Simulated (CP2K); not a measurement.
**CH2ClNSn (SMILES N#[C][SnH2][Cl]) at GFN2-xTB**

What is the vertical electron affinity of CH2ClNSn at GFN2-xTB? 

The calculation is run with CP2K 2026.2.

2 further runs of the same task are left out: 2 set aside as unsound or not needed.

**1. Starting point**

CH2ClNSn: 6 atoms, total charge 0, spin state singlet. SMILES: `N#[C][SnH2][Cl]`. The coordinates come from a PBE0-D4/def2-TZVP relaxation.

Bond lengths: N1–C2 1.152 Å, C2–Sn3 2.106 Å, Sn3–Cl4 2.312 Å, Sn3–H5 1.692 Å, Sn3–H6 1.692 Å. Angles: N1–C2–Sn3 178.7°, C2–Sn3–Cl4 105.2°, C2–Sn3–H5 108.3°, C2–Sn3–H6 108.3°, Cl4–Sn3–H5 108.4°, Cl4–Sn3–H6 108.4°, H5–Sn3–H6 117.5°.

**2. The energy at GFN2-xTB**

molecule.xyz reads:

```xyz
6

N      1.805200    -1.621100     1.077500
C      1.044600    -0.886000     0.621300
Sn    -0.317700     0.495000    -0.198800
Cl    -1.934000    -0.791900    -1.235400
H      0.487900     1.396200    -1.382100
H     -1.044000     1.343700     1.071400
```

gas.inp reads:

```
&GLOBAL
  PROJECT_NAME gas
  RUN_TYPE ENERGY
  PRINT_LEVEL MEDIUM
&END GLOBAL
&FORCE_EVAL
  METHOD Quickstep
  &DFT
    &QS
      METHOD XTB
      EPS_DEFAULT 1.0E-10
      &XTB
        GFN_TYPE TBLITE
        &TBLITE
          METHOD GFN2
        &END TBLITE
        CHECK_ATOMIC_CHARGES F
      &END XTB
    &END QS
    &POISSON
      PERIODIC NONE
      POISSON_SOLVER ANALYTIC
    &END POISSON
    &SCF
      SCF_GUESS ATOMIC
      EPS_SCF 1.0E-06
      MAX_SCF 150
      ADDED_MOS 4
      &DIAGONALIZATION
        ALGORITHM STANDARD
      &END DIAGONALIZATION
      &MIXING
        METHOD DIRECT_P_MIXING
        ALPHA 0.4
      &END MIXING
    &END SCF
    &PRINT
      &MOMENTS
        PERIODIC F
        REFERENCE COM
        MAX_MOMENT 1
      &END MOMENTS
      &MO ON
        ENERGIES T
        OCCUPATION_NUMBERS T
        NDIGITS 6
        &EACH
          QS_SCF 0
        &END EACH
        ADD_LAST NUMERIC
      &END MO
      &HIRSHFELD OFF
      &END HIRSHFELD
    &END PRINT
  &END DFT
  &SUBSYS
    &CELL
      ABC 13.7 13 12.5
      PERIODIC NONE
    &END CELL
    &TOPOLOGY
      COORD_FILE_NAME molecule.xyz
      COORD_FILE_FORMAT XYZ
      &CENTER_COORDINATES
      &END CENTER_COORDINATES
    &END TOPOLOGY
  &END SUBSYS
&END FORCE_EVAL
```

Started as:

```console
$ OMP_NUM_THREADS=1 cp2k.psmp -i gas.inp > gas.out 2>&1
```

Log:

```text
CP2K| version string:                                       CP2K version 2026.2
[...]
 GLOBAL| Method name                                                        CP2K
[...]
 GLOBAL| Run type                                                         ENERGY
[...]
                             - Atoms:                                          6
[...]
                             - Spherical basis functions:                     28
[...]
 Number of electrons:                                                         22
[...]
  *** SCF run converged in    25 steps ***
[...]
  Fermi energy:                                                -0.29563307614423
[...]
 TB_DIPOLE| Moment [Debye]          0.19178275       2.72206564       0.18072998
 TB_DIPOLE| Derivative [a.u.]       0.00000000       0.00000000       0.00000000
[...]
 ENERGY| Total FORCE_EVAL ( QS ) energy [hartree]            -12.689436324484930
[...]
```

Wall time 1.1 s (1 thread of Intel Xeon Platinum 8488C (Sapphire Rapids), shared host); peak memory 0.19 GiB.

**3. The doublet anion, same level**

molecule.xyz is that of step 2.

gas.inp reads:

```
&GLOBAL
   PROJECT_NAME gas
   RUN_TYPE ENERGY
   PRINT_LEVEL MEDIUM
&END GLOBAL

&FORCE_EVAL
   METHOD QS
   &DFT
      CHARGE -1
      MULTIPLICITY 2
      LSD T
      &QS
         METHOD XTB
         EPS_DEFAULT 1.0E-10
         &XTB
            GFN_TYPE TBLITE
            &TBLITE
               METHOD GFN2
            &END TBLITE
            CHECK_ATOMIC_CHARGES F
         &END XTB
      &END QS
      ! isolated system
      &POISSON
         PERIODIC NONE
         POISSON_SOLVER ANALYTIC
      &END POISSON
      ! self-consistent field
      &SCF
         SCF_GUESS ATOMIC
         EPS_SCF 1.0E-06
         MAX_SCF 150
         ADDED_MOS 2
         &DIAGONALIZATION
            ALGORITHM STANDARD
         &END DIAGONALIZATION
         &MIXING
            METHOD DIRECT_P_MIXING
            ALPHA 0.4
         &END MIXING
      &END SCF
      ! extra output
      &PRINT
         &MOMENTS
            PERIODIC F
            REFERENCE COM
            MAX_MOMENT 1
         &END MOMENTS
         &MO ON
            ENERGIES T
            OCCUPATION_NUMBERS T
            NDIGITS 6
            &EACH
               QS_SCF 0
            &END EACH
            ADD_LAST NUMERIC
         &END MO
         &HIRSHFELD OFF
         &END HIRSHFELD
      &END PRINT
   &END DFT
   ! structure
   &SUBSYS
      &CELL
         ABC [angstrom] 13.7 13 12.5
         PERIODIC NONE
      &END CELL
      &TOPOLOGY
         COORD_FILE_NAME molecule.xyz
         COORD_FILE_FORMAT XYZ
         &CENTER_COORDINATES
         &END CENTER_COORDINATES
      &END TOPOLOGY
   &END SUBSYS
&END FORCE_EVAL
```

Started as:

```console
$ OMP_NUM_THREADS=1 cp2k.psmp gas.inp > gas.out
```

Log:

```text
CP2K| version string:                                       CP2K version 2026.2
[...]
 GLOBAL| Method name                                                        CP2K
[...]
 GLOBAL| Run type                                                         ENERGY
[...]
                             - Atoms:                                          6
[...]
                             - Spherical basis functions:                     28
[...]
 Number of electrons:                                                         12
[...]
  *** SCF run converged in    36 steps ***
[...]
  Fermi energy:                                                -0.06586146185022
[...]
 TB_DIPOLE| Moment [Debye]         -0.21897656       2.44270050      -0.07443333
 TB_DIPOLE| Derivative [a.u.]       0.00000000       0.00000000       0.00000000
[...]
 ENERGY| Total FORCE_EVAL ( QS ) energy [hartree]            -12.851172541419817
[...]
```

It took 1 s on 1 thread of Intel Xeon Platinum 8488C (Sapphire Rapids), shared host; peak memory 0.19 GiB.

**4. What came out**

Level: GFN2-xTB.

```
                                                   quantity         value
                             singlet CH2ClNSn: total energy  -12.68944 Eh
singlet CH2ClNSn: dipole moment (from atomic charges alone)        2.73 D
                              singlet CH2ClNSn: HOMO energy     -11.85 eV
                              singlet CH2ClNSn: LUMO energy      -7.14 eV
                            singlet CH2ClNSn: HOMO–LUMO gap       4.72 eV
                                doublet anion: total energy  -12.85117 Eh
          doublet anion: HOMO energy (highest over α and β)      -1.93 eV
           doublet anion: LUMO energy (lowest over α and β)      -1.64 eV
          vertical electron affinity (to the doublet anion)      4.401 eV
```

At fixed nuclei the extra electron is bound by 4.40 eV (101 kcal/mol). A minimal valence basis can't be trusted even for the sign of an electron affinity. No empirical shift is applied, and without it xTB methods put this difference several eV too high. The dipole (singlet CH2ClNSn) comes from point charges on the atoms alone, without atomic dipoles, so it is partial.
